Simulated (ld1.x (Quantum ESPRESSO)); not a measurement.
**Potentials for Yb that differ in a few settings**

One potential is built and tested. Then a few of its settings are changed, to learn what that costs or gains.

The numbers are computed with ld1.x (Quantum ESPRESSO) 7.5 (PBE, scalar-relativistic, spin-unpolarised reference atom).

1 further run of the same task is left out (it didn't finish).

## (1) The atom and the settings

Typed settings, in words:

```
element                 : ytterbium (Yb, Z = 70)
type                    : PAW
frozen core             : [Kr]
valence charge          : 34
reference configuration : 4d10 4f13 5s2 5p6 5d1 6s2 6p0
partial waves           : 5s (bound): rcut 2.20, rcutus 2.35 bohr; 6s (bound): rcut 2.20, rcutus 2.35 bohr; 5p (bound): rcut 1.85, rcutus 2.05 bohr; 6p (bound, empty): rcut 1.85, rcutus 2.05 bohr; 4d (bound): rcut 0.80, rcutus 1.05 bohr; 5d (bound): rcut 0.80, rcutus 1.05 bohr; 4f (bound): rcut 0.60, rcutus 0.70 bohr; 4f channel at 0.45 Ry: rcut 0.60, rcutus 0.70 bohr
local potential         : all-electron potential smoothed inside 1.85 bohr (lloc = -1)
core correction         : a·sin(br)/r model core, default radius (core density twice the valence density)
augmentation charge     : PSQ, inside the norm-conserving radii
```

The outer shells as boxes (Hund's rule for the drawing; the calculation is spin-unpolarised):

```
[Kr] core
4d [↑↓][↑↓][↑↓][↑↓][↑↓]
4f [↑↓][↑↓][↑↓][↑↓][↑↓][↑↓][↑ ]
5s [↑↓]
5p [↑↓][↑↓][↑↓]
5d [↑ ][  ][  ][  ][  ]
6s [↑↓]
6p [  ][  ][  ]
```

The nodes and maxima of the atom's own shells, from an earlier all-electron run, set the scale for the radii.

All-electron outer shells of the reference configuration (PBE, scalar-relativistic, ld1.x):

| shell | level (eV) | outermost node (bohr) | outermost maximum (bohr) |
| --- | --- | --- | --- |
| 4s | -467.94 | 0.25 | 0.46 |
| 4p | -345.94 | 0.26 | 0.48 |
| 4d | -185.41 | 0.24 | 0.49 |
| 5s | -59.34 | 0.58 | 1.07 |
| 5p | -31.02 | 0.62 | 1.22 |
| 4f | -9.61 | – | 0.48 |
| 6s | -4.57 | 1.44 | 3.12 |
| 5d | -1.86 | 0.70 | 1.85 |
| 6p | -1.34 | 1.76 | 4.32 |

## (2) Generation of the first potential

Yb.in

```
 &input
   title='Yb', zed=70., rel=1, dft='PBE', iswitch=3,
   config='[Xe] 4f13 5d1 6s2 6p0',
   nld=4, rlderiv=2.55, eminld=-16.0, emaxld=5.0, deld=0.04
 /
 &inputp
   pseudotype=3, lpaw=.true., tm=.true., lloc=-1, rcloc=1.85,
   nlcc=.true.,
   which_augfun='PSQ', rmatch_augfun_nc=.true.,
   file_pseudopw='Yb.UPF', file_wfcaegen='ae.wfc', file_wfcncgen='nc.wfc', file_beta='beta', file_chi='chi', file_wfcusgen='us.wfc'
 /
8
5S  1  0   2.00   0.00  2.20  2.35  0.0
6S  2  0   2.00   0.00  2.20  2.35  0.0
5P  2  1   6.00   0.00  1.85  2.05  0.0
6P  3  1   0.00   0.00  1.85  2.05  0.0
4D  3  2  10.00   0.00  0.80  1.05  0.0
5D  4  2   1.00   0.00  0.80  1.05  0.0
4F  4  3  13.00   0.00  0.60  0.70  0.0
4F  4  3   0.00   0.45  0.60  0.70  0.0
 &test
   configts(1)='4d10 4f13 5s2 5p6 5d1 6s2 6p0'
 /
```

On the command line:

```bash
ld1.x < Yb.in > Yb.out
```

The output, Yb.out (without the banner and most projector matrices):

```text
     Program LD1 v.7.5
     --------------------------- All-electron run ----------------------------

     Yb
     scalar relativistic calculation

     atomic number is 70.00
     dft =PBE   lsd =0 sic =0 latt =0  beta=0.20 tr2=1.0E-14
     Exchange-correlation= PBE
                           (   1   4   3   4   0   0   0)
     mesh =1269 r(mesh) =  99.63413 a.u. xmin = -7.00 dx = 0.01250
     1 Ry =  13.60569312 eV, c = 137.03599908

     n l     nl                  e(Ry)          e(Ha)          e(eV)
     1 0     1S 1( 2.00)     -4501.9898     -2250.9949    -61252.6914
     2 0     2S 1( 2.00)      -763.1952      -381.5976    -10383.7998
     2 1     2P 1( 6.00)      -672.6237      -336.3119     -9151.5122
     3 0     3S 1( 2.00)      -172.4929       -86.2465     -2346.8857
     3 1     3P 1( 6.00)      -145.1964       -72.5982     -1975.4973
     4 0     4S 1( 2.00)       -34.3928       -17.1964      -467.9373
     4 1     4P 1( 6.00)       -25.4259       -12.7129      -345.9365
     3 2     3D 1(10.00)      -111.9848       -55.9924     -1523.6313
     5 0     5S 1( 2.00)        -4.3614        -2.1807       -59.3402
     5 1     5P 1( 6.00)        -2.2800        -1.1400       -31.0206
     4 2     4D 1(10.00)       -13.6277        -6.8139      -185.4145
     4 3     4F 1(13.00)        -0.7065        -0.3532        -9.6122
     5 2     5D 1( 1.00)        -0.1367        -0.0684        -1.8602
     6 0     6S 1( 2.00)        -0.3362        -0.1681        -4.5737
     6 1     6P 1( 0.00)        -0.0985        -0.0492        -1.3399

     final scf error:  5.9E-15 reached in  43 iterations

     Etot =  -28119.247771 Ry,  -14059.623885 Ha, -382581.856017 eV

     Ekin =   30648.239932 Ry,   15324.119966 Ha,  416990.547281 eV
     Encl =  -69189.898667 Ry,  -34594.949333 Ha, -941376.528473 eV
     Eh   =   11007.171217 Ry,    5503.585609 Ha,  149760.193735 eV
     Exc  =    -584.760254 Ry,    -292.380127 Ha,   -7956.068560 eV

     normalization and overlap integrals

     s(1S/1S) =  1.000000  <r> =   0.0197  <r2> =    0.0005  r(max) =   0.0123
     s(2S/2S) =  1.000000  <r> =   0.0833  <r2> =    0.0082  r(max) =   0.0708
     s(2P/2P) =  1.000000  <r> =   0.0741  <r2> =    0.0067  r(max) =   0.0572
     s(3S/3S) =  1.000000  <r> =   0.2167  <r2> =    0.0537  r(max) =   0.1997
     s(3P/3P) =  1.000000  <r> =   0.2162  <r2> =    0.0542  r(max) =   0.1972
     s(4S/4S) =  1.000000  <r> =   0.4875  <r2> =    0.2683  r(max) =   0.4557
     s(4P/4P) =  1.000000  <r> =   0.5176  <r2> =    0.3049  r(max) =   0.4790
     s(3D/3D) =  1.000000  <r> =   0.1961  <r2> =    0.0451  r(max) =   0.1595
     s(5S/5S) =  1.000000  <r> =   1.1919  <r2> =    1.6003  r(max) =   1.0661
     s(5P/5P) =  1.000000  <r> =   1.4158  <r2> =    2.2849  r(max) =   1.2232
     s(4D/4D) =  1.000000  <r> =   0.5585  <r2> =    0.3621  r(max) =   0.4912
     s(4F/4F) =  1.000000  <r> =   0.7408  <r2> =    0.7312  r(max) =   0.4790
     s(5D/5D) =  1.000000  <r> =   2.9074  <r2> =   10.8278  r(max) =   1.8478
     s(6S/6S) =  1.000000  <r> =   3.6914  <r2> =   15.5520  r(max) =   3.1237
     s(6P/6P) =  1.000000  <r> =   5.4270  <r2> =   34.2814  r(max) =   4.3232

     ------------------------ End of All-electron run ------------------------

     --------------------- Generating PAW atomic setup --------------------

      Generating local potential from pseudized AE potential:
      Matching radius rcloc =   1.8500

      Local pseudo, rcloc= 1.871 Estimated cut-off energy=     7.16 Ry

      Computing core charge for nlcc:

       r > 0.31 : true rho core
       r < 0.31 : rho core = a sin(br)/r    a= 198.09  b=   8.13

      Integrated core pseudo-charge :  16.96
      Wfc-us  5S rcutus= 2.343  Estimated cut-off energy=    10.53 Ry
      Wfc-us  6S rcutus= 2.343  Estimated cut-off energy=    21.48 Ry
      Wfc-us  5P rcutus= 2.068  Estimated cut-off energy=    19.65 Ry
      Wfc-us  6P rcutus= 2.068  Estimated cut-off energy=    35.19 Ry
      Wfc-us  4D rcutus= 1.053  Estimated cut-off energy=   112.35 Ry
      Wfc-us  5D rcutus= 1.053  Estimated cut-off energy=    91.21 Ry
      Wfc-us  4F rcutus= 0.706  Estimated cut-off energy=   312.28 Ry
      Wfc-us  4F rcutus= 0.706  Estimated cut-off energy=   316.83 Ry

     Required augmentation: PSQ   radius:    2.350000

     Q pseudized with Bessel functions
     Expected ecutrho=    1783.1084 due to l1=  3   l2=  3

     Estimated PAW energy =-1774.089150 Ryd

     The PAW screened D coefficients
     1.45183     3.65053     0.00000     0.00000     0.00000     0.00000
     0.00000     0.00000
     3.65053     2.93279     0.00000     0.00000     0.00000     0.00000
     0.00000     0.00000
     0.00000     0.00000     0.53018     0.40091     0.00000     0.00000
     0.00000     0.00000
     0.00000     0.00000     0.40091     0.10827     0.00000     0.00000
     0.00000     0.00000
     0.00000     0.00000     0.00000     0.00000   -18.51254    -0.73054
     0.00000     0.00000
     0.00000     0.00000     0.00000     0.00000    -0.73054    -0.03598
     0.00000     0.00000
     0.00000     0.00000     0.00000     0.00000     0.00000     0.00000
   -22.28474   -14.29208
     0.00000     0.00000     0.00000     0.00000     0.00000     0.00000
   -14.29208    -9.22955

     The PAW descreened D coefficients (US)
     6.56725     1.86456     0.00000     0.00000     0.00000     0.00000
     0.00000     0.00000
     1.86456     2.51909     0.00000     0.00000     0.00000     0.00000
     0.00000     0.00000
     0.00000     0.00000     0.66955    -0.29154     0.00000     0.00000
     0.00000     0.00000
     0.00000     0.00000    -0.29154    -0.56560     0.00000     0.00000
     0.00000     0.00000
     0.00000     0.00000     0.00000     0.00000    -8.94275     1.13582
     0.00000     0.00000
     0.00000     0.00000     0.00000     0.00000     1.13582     0.31103
     0.00000     0.00000
     0.00000     0.00000     0.00000     0.00000     0.00000     0.00000
   -16.98997   -10.38989
     0.00000     0.00000     0.00000     0.00000     0.00000     0.00000
   -10.38989    -5.88497

     ------------------- End of pseudopotential generation -------------------

     [... the all-electron block is printed once more ...]


     Computing logarithmic derivative in   2.54155
     Computing logarithmic derivative in   2.54155
     Computing the partial wave expansion
     R is outside the sphere for l=    0 j= 0.00
     R is outside the sphere for l=    0 j= 0.00
     R is outside the sphere for l=    1 j= 0.00
     R is outside the sphere for l=    1 j= 0.00
     R is outside the sphere for l=    2 j= 0.00
     R is outside the sphere for l=    2 j= 0.00
     R is outside the sphere for l=    3 j= 0.00
     R is outside the sphere for l=    3 j= 0.00

     ---------------------- Testing the pseudopotential ----------------------

     Yb
     scalar relativistic calculation

     atomic number is 70.00   valence charge is 34.00
     dft = SLA  PW   PBX  PBC   lsd =0 sic =0 latt =0  beta=0.20 tr2=1.0E-14
     mesh =1269 r(mesh) =  99.63413 xmin = -7.00 dx = 0.01250

     n l     nl             e AE (Ry)        e PS (Ry)    De AE-PS (Ry)
     3 2     4D   1(10.00)      -13.62771      -13.62766       -0.00005
     4 3     4F   1(13.00)       -0.70649       -0.70644       -0.00004
     1 0     5S   1( 2.00)       -4.36142       -4.36139       -0.00003
     2 1     5P   1( 6.00)       -2.27997       -2.27995       -0.00002
     4 2     5D   1( 1.00)       -0.13672       -0.13671       -0.00001
     2 0     6S   1( 2.00)       -0.33616       -0.33616       -0.00000
     3 1     6P   1( 0.00)       -0.09848       -0.09848       -0.00000

     eps = 2.1E-15  iter =  8

     Etot =  -28119.247771 Ry,  -14059.623885 Ha, -382581.856017 eV
     Etotps = -1774.089154 Ry,    -887.044577 Ha,  -24137.712597 eV

     Ekin =    1788.131499 Ry,     894.065750 Ha,   24328.768445 eV
     Encl =   -4132.425717 Ry,   -2066.212859 Ha,  -56224.516163 eV
     Ehrt =    1154.965465 Ry,     577.482732 Ha,   15714.105679 eV
     Ecxc =    -584.760400 Ry,    -292.380200 Ha,   -7956.070558 eV
     (Ecc =     -79.016506 Ry,     -39.508253 Ha,   -1075.074331 eV)

     ---------------------- End of pseudopotential test ----------------------
```

It took 2.7 s on 1 thread, shared host. (Generation and the later configuration tests together.)

All-electron and pseudo partial waves u(r) = r·R(r), from the program's wave files:

| r (bohr) | 6p AE | 6p PS |
| --- | --- | --- |
| 0.118 | -0.0497 | -0.0119 |
| 0.235 | -0.0132 | -0.0453 |
| 0.353 | 0.0945 | -0.0949 |
| 0.470 | 0.0904 | -0.1516 |
| 0.588 | 0.0165 | -0.2070 |
| 0.705 | -0.0673 | -0.2516 |
| 0.822 | -0.1329 | -0.2794 |
| 0.940 | -0.1722 | -0.2871 |
| 1.058 | -0.1859 | -0.2744 |
| 1.175 | -0.1792 | -0.2444 |
| 1.292 | -0.1572 | -0.2019 |
| 1.410 | -0.1245 | -0.1517 |
| 1.528 | -0.0851 | -0.0991 |
| 1.645 | -0.0422 | -0.0479 |
| 1.763 | 0.0025 | 0.0010 |
| 1.880 | 0.0468 | 0.0467 |
| 1.998 | 0.0904 | 0.0904 |
| 2.115 | 0.1318 | 0.1318 |
| 2.232 | 0.1710 | 0.1710 |
| 2.350 | 0.2080 | 0.2080 |
| 2.468 | 0.2423 | 0.2423 |
| 2.585 | 0.2736 | 0.2736 |
| 2.702 | 0.3023 | 0.3023 |
| 2.820 | 0.3286 | 0.3286 |
| 2.938 | 0.3523 | 0.3523 |
| 3.055 | 0.3733 | 0.3733 |

## (3) Testing the new file in other configurations

Yb.test.in

```
 &input
   title='Yb', zed=70., rel=1, dft='PBE', iswitch=2,
   config='[Xe] 4f13 5d1 6s2 6p0'
 /
 &test
   file_pseudo='Yb.UPF', nconf=8,
   configts(1)='4d10 4f13 5s2 5p6 5d1 6s2 6p0',
   configts(2)='4d10 4f14 5s2 5p6 5d0 6s2 6p0',
   configts(3)='4d10 4f14 5s2 5p6 5d0 6s1 6p0',
   configts(4)='4d10 4f14 5s2 5p6 5d0 6s0 6p0',
   configts(5)='4d10 4f13 5s2 5p6 5d1 6s1 6p0',
   configts(6)='4d10 4f12 5s2 5p6 5d0 6s0 6p0',
   configts(7)='4d10 4f14 5s2 5p6 5d0 6s0 6p2',
   configts(8)='4d10 4f14 5s2 5p6 5d1 6s1 6p0'
 /
```

On the command line:

```bash
ld1.x < Yb.test.in > Yb.test.out
```

Yb.test.out, the pseudopotential blocks, each with the warnings that came before it, cut to the lines that bear on the results:

```text
     ---------------------- Testing the pseudopotential ----------------------

     Yb
     scalar relativistic calculation

     atomic number is 70.00   valence charge is 34.00
     dft =SLA  PW   PBX  PBC   lsd =0 sic =0 latt =0  beta=0.20 tr2=1.0E-14
     mesh =1269 r(mesh) =  99.63413 xmin = -7.00 dx = 0.01250

     n l     nl             e AE (Ry)        e PS (Ry)    De AE-PS (Ry)
     3 2     4D   1(10.00)      -13.62771      -13.62766       -0.00005
     4 3     4F   1(13.00)       -0.70649       -0.70644       -0.00004
     1 0     5S   1( 2.00)       -4.36142       -4.36139       -0.00003
     2 1     5P   1( 6.00)       -2.27997       -2.27995       -0.00002
     4 2     5D   1( 1.00)       -0.13672       -0.13671       -0.00001
     2 0     6S   1( 2.00)       -0.33616       -0.33616       -0.00000
     3 1     6P   1( 0.00)       -0.09848       -0.09848       -0.00000

     eps = 2.6E-15  iter =  8

     Etot =  -28119.247771 Ry,  -14059.623885 Ha, -382581.856016 eV
     Etotps = -1774.089153 Ry,    -887.044577 Ha,  -24137.712593 eV

     Ekin =    1788.131500 Ry,     894.065750 Ha,   24328.768448 eV
     Encl =   -4132.425717 Ry,   -2066.212859 Ha,  -56224.516160 eV
     Ehrt =    1154.965464 Ry,     577.482732 Ha,   15714.105676 eV
     Ecxc =    -584.760400 Ry,    -292.380200 Ha,   -7956.070558 eV
     (Ecc =     -79.016506 Ry,     -39.508253 Ha,   -1075.074331 eV)

     ---------------------- End of pseudopotential test ----------------------

     Warning: n=1, l=0 expected 0 nodes, found 1
     Warning: n=3, l=2 expected 0 nodes, found 1
     Warning: n=4, l=3 expected 0 nodes, found 1
     ---------------------- Testing the pseudopotential ----------------------

     Yb
     [...]
     n l     nl             e AE (Ry)        e PS (Ry)    De AE-PS (Ry)
     3 2     4D   1(10.00)      -13.07770      -13.08166        0.00396
     4 3     4F   1(14.00)       -0.22136       -0.22588        0.00451
     1 0     5S   1( 2.00)       -4.03678       -4.03933        0.00255
     2 1     5P   1( 6.00)       -2.01541       -2.01701        0.00159
     4 2     5D   1( 0.00)       -0.04894       -0.04912        0.00018
     2 0     6S   1( 2.00)       -0.28800       -0.28778       -0.00022
     3 1     6P   1( 0.00)       -0.08127       -0.08144        0.00017

     eps = 6.9E-15  iter = 31

     Etot =  -28119.618122 Ry,  -14059.809061 Ha, -382586.894903 eV
     Etotps = -1774.459125 Ry,    -887.229562 Ha,  -24142.746313 eV
     dEtot_ae =      -0.370351 Ry
     dEtot_ps =      -0.369972 Ry,   Delta E=      -0.000380 Ry

     [...]
     ---------------------- End of pseudopotential test ----------------------
```

6 tests gave no usable energy difference (4d10 4f14 5s2 5p6 5d0 6s1 6p0; 4d10 4f14 5s2 5p6 5d0 6s0 6p0; 4d10 4f13 5s2 5p6 5d1 6s1 6p0; 4d10 4f12 5s2 5p6 5d0 6s0 6p0; others); the test run stopped with "negative rho".

Excitation and ionisation energies from 4d10 4f13 5s2 5p6 5d1 6s2 6p0, with the error of the potential. A star marks tests that logged a warning.

| valence configuration | charge | ΔE all-electron (eV) | error AE − PS (meV) |
| --- | --- | --- | --- |
| 4d10 4f14 5s2 5p6 5d0 6s2 6p0 * | 0 | -5.039 | -5.2 |

## (4) Logarithmic derivatives

Taken from the files of the generation run. The phase is arctan(r·u′/u) with u = r·R, unwrapped, with energies in Ry. A pole is an energy at which the radial function vanishes at the test radius. The pseudo phase is shifted by a multiple of π to meet the all-electron one at the reference energy. Levels narrower than the energy grid can be missing from the poles. Left out: p, where the overlap operator is not positive , so their phases aren't trusted. The last column is the largest difference on the grid between −1 and +1 Ry.

| channel | radius (bohr) | reference (Ry) | poles AE | poles PS | window around the reference with phases within 0.05 rad (Ry) | largest difference near zero (rad) |
| --- | --- | --- | --- | --- | --- | --- |
| s | 2.54 | -0.34 | -4.28, 3.60 | -4.28, 3.72 | the whole range | 0.004 |
| d | 2.54 | -0.14 | 1.00 | 1.01 | below 3.4 | 0.001 |
| f | 2.54 | -0.71 | -0.68, 4.57 | -0.68, 4.59 | the whole range | 0.000 |

Phases (rad) along the scan:

| E (Ry) | s AE | s PS | d AE | d PS |
| --- | --- | --- | --- | --- |
| -16.00 | 1.468 | 1.468 | 1.472 | 1.472 |
| -15.04 | 1.465 | 1.465 | 1.469 | 1.469 |
| -14.08 | 1.461 | 1.461 | 1.465 | 1.465 |
| -13.12 | 1.456 | 1.456 | 1.461 | 1.461 |
| -12.16 | 1.451 | 1.452 | 1.457 | 1.457 |
| -11.20 | 1.446 | 1.446 | 1.452 | 1.452 |
| -10.24 | 1.439 | 1.439 | 1.447 | 1.447 |
| -9.28 | 1.431 | 1.431 | 1.440 | 1.440 |
| -8.32 | 1.421 | 1.421 | 1.433 | 1.433 |
| -7.36 | 1.409 | 1.409 | 1.423 | 1.423 |
| -6.40 | 1.391 | 1.391 | 1.412 | 1.412 |
| -5.44 | 1.360 | 1.360 | 1.398 | 1.398 |
| -4.48 | 0.784 | 0.785 | 1.379 | 1.379 |
| -3.52 | -1.769 | -1.768 | 1.351 | 1.351 |
| -2.56 | -1.836 | -1.835 | 1.305 | 1.306 |
| -1.60 | -1.936 | -1.936 | 1.209 | 1.210 |
| -0.64 | -2.194 | -2.194 | 0.794 | 0.794 |
| 0.32 | -3.360 | -3.358 | -1.291 | -1.290 |
| 1.28 | -4.362 | -4.358 | -1.627 | -1.624 |
| 2.24 | -4.588 | -4.583 | -1.777 | -1.770 |
| 3.20 | -4.684 | -4.678 | -2.022 | -1.988 |
| 4.16 | -4.747 | -4.737 | -3.180 | -2.895 |

## (5) Plane-wave convergence, by spherical Bessel functions

This step uses the generator's waves and projectors in a separate script. Basis: spherical Bessel functions vanishing at 20 bohr, q² up to the cutoff; potential fixed at the reference.

No cutoffs are read. The overlap operator is not positive in p (lowest eigenvalue -0.072), so the test is not defined there. The ghost test is not conclusive.

(Continued in part 2 of 2.)
